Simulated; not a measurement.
# NbSb: a trial structure relaxed, part 2 of 2

Where does NbSb go from the start given, CoSn type (P6/mmm, No. 191)?

DFT PBE, scalar-relativistic, plane waves, PAW. Earlier steps stand in the parts before.

## 4. Relaxing cell and atoms

input.yaml

```yaml
crystal:
  lattice:
    - [5.8447834293, 0.0, 0.0]
    - [-2.9223917147, 5.0617309294, 0.0]
    - [0.0, 0.0, 4.6889323858]
  atoms:
    - { symbol: Nb, position: [0.5, 0.0, 0.0] }
    - { symbol: Nb, position: [0.5, 0.5, 0.0] }
    - { symbol: Nb, position: [0.0, 0.5, 0.0] }
    - { symbol: Sb, position: [0.0, 0.0, 0.0] }
    - { symbol: Sb, position: [0.3333333333, 0.6666666667, 0.5] }
    - { symbol: Sb, position: [0.6666666667, 0.3333333333, 0.5] }
basis:
  ecutwfc: 420
kpoints:
  mp_grid: { grid: [6, 6, 8] }
hamiltonian:
  xc: pbe
scf:
  occupations: { method: gaussian, width: 0.1 }
output:
  forces: true
  stress: true
  eigenvalues: true
relax:
  adjacent_minimum: "off"
  f_tol: 0.01
  max_steps: 80
  cell: { stress_tol: 0.05 }
```

On the command line:

```
> dft run input.yaml --threads 1 --pin off --max-ram 2560MiB --backend cpu --events-out ev --progress --plain --runs-dir out
```

Log, shortened:

```text
Warning: RAYON_NUM_THREADS=1 ignored (pool sized by the plan → 1); use --threads N
[...]
Pseudopotentials: kind: paw
Pseudopotential: Nb, paw, valence charge 13, recommended cutoff 420 eV (normal), Nb.paw
Pseudopotential: Sb, paw, valence charge 15, recommended cutoff 420 eV (normal), Sb.paw
Functional definition: PBE
[...]
Crystal: 6 atoms, lattice volume = 138.721 Å³
Basis set: ecut = 420 eV, 2715 PW (Γ), exchange–correlation on 80×80×64 points (8 copies of the dense FFT grid, shifted against one another)
Bands: 51, of which v1, the nominal top of the filled ones, is band 42 counted from 1 (41 counted from 0)
Symmetry: 24 space group operations
Space group: P6/mmm (ITA 191), of the structure as read, at distance tolerance 5.2e-5 Å
k-points: 35 of 288
[...]
SCF iter   1: F=—  HF=-33111.206926 eV  |F-HF|=—  |Δ(HF+E_count)|=         —  Δρ=6.52e-3  dr2=1.66e-1  ethr=1.77e-3  ⟨swp⟩=6.5  Hψ=6807  notcnv=0
[...]
--- Band table (eV; the first three rows and the last of 35) ---
[...]
--- Relaxed structure (3 steps of the walk, 2 accepted, 1 SCFs on fresh bases) ---
  F+E_penalty+E_count = -33111.17347859 eV   max|allowed force component| = 3.624e-17 eV/Å   (the final SCF, on the basis selected at the relaxed cell)
  cell:  # Å, volume = 138.6430 Å³
    - [5.850273613999748, 2.889462438580351e-11, 1.4496745026192907e-34]
    - [-2.9251368070248978, 5.066485568799132, -9.710977807395795e-36]
    - [1.162990178575722e-34, 5.81495089287861e-35, 4.677513593270563]
  atoms:
    - { symbol: Nb, position: [0.5, -4.0389678347315804e-28, 2.9760343935336965e-36] }
    - { symbol: Nb, position: [0.49999999999999994, 0.4999999999999999, 1.5487412231418985e-37] }
    - { symbol: Nb, position: [-5.551115123125783e-17, 0.4999999999999999, -6.573793680961688e-38] }
    - { symbol: Sb, position: [-2.8516297861962523e-35, -2.113824490199691e-36, 2.85570054310253e-36] }
    - { symbol: Sb, position: [0.33333333333333326, 0.6666666666666666, 0.5] }
    - { symbol: Sb, position: [0.6666666666666669, 0.33333333333333326, 0.5] }
```

Run time: 69 s. Hardware: 1 thread of Intel Xeon Platinum 8259CL at 2.50GHz (Skylake/Cascade Lake), shared host; peak memory 0.57 GiB.

The steps of the relaxation:

```csv
step,E - E(step 1) (eV/cell),largest force component (eV/Å),pressure (GPa),volume (Å³)
1,0.0000,0.0000,-0.07,138.72
2,0.0000,0.0000,0.11,138.50
3,-0.0005,0.0000,-0.01,138.64
4,-0.0005,0.0000,-0.01,138.64
```

Step 1 is the start. Step 4 repeats the geometry before it on a plane-wave basis chosen anew for that cell, so its energy need not be comparable with the rows above. Step 2 was tried and not accepted.

|  | before | after | change |
| --- | --- | --- | --- |
| a (Å) | 5.845 | 5.850 | +0.1 % |
| b (Å) | 5.845 | 5.850 | +0.1 % |
| c (Å) | 4.689 | 4.678 | -0.2 % |
| volume (Å³/atom) | 23.12 | 23.11 | -0.1 % |
| shortest distance (Å) | 2.888 | 2.885 | -0.1 % |
| space group (0.01 Å) | P6/mmm | P6/mmm | same |

The run keeps the 24 symmetry operations of the start, so it could not have lowered the symmetry.

## 5. Results

The summary covers parts 1 to 2. Changes of volume or cell count from the first structure of part 1.

Formation energies count from the elements, computed with the same settings in runs not shown here.

```
                          quantity                                                                       value
                              cell  a = 5.850 Å, b = 5.850 Å, c = 4.678 Å, α = 90.00°, β = 90.00°, γ = 120.00°
                       space group                                                            P6/mmm (No. 191)
                            volume                                                               23.11 Å³/atom
                   gap on the mesh                                                                none (metal)
formation energy from the elements                                                              -0.142 eV/atom
```

In words: The space group stayed P6/mmm, and from the first guess the volume went from 20.84 to 23.11 Å³/atom. With -0.14 eV/atom it lies under the elements, which doesn't yet make it stable against other compounds of them. The runs treat Sb without spin-orbit coupling.
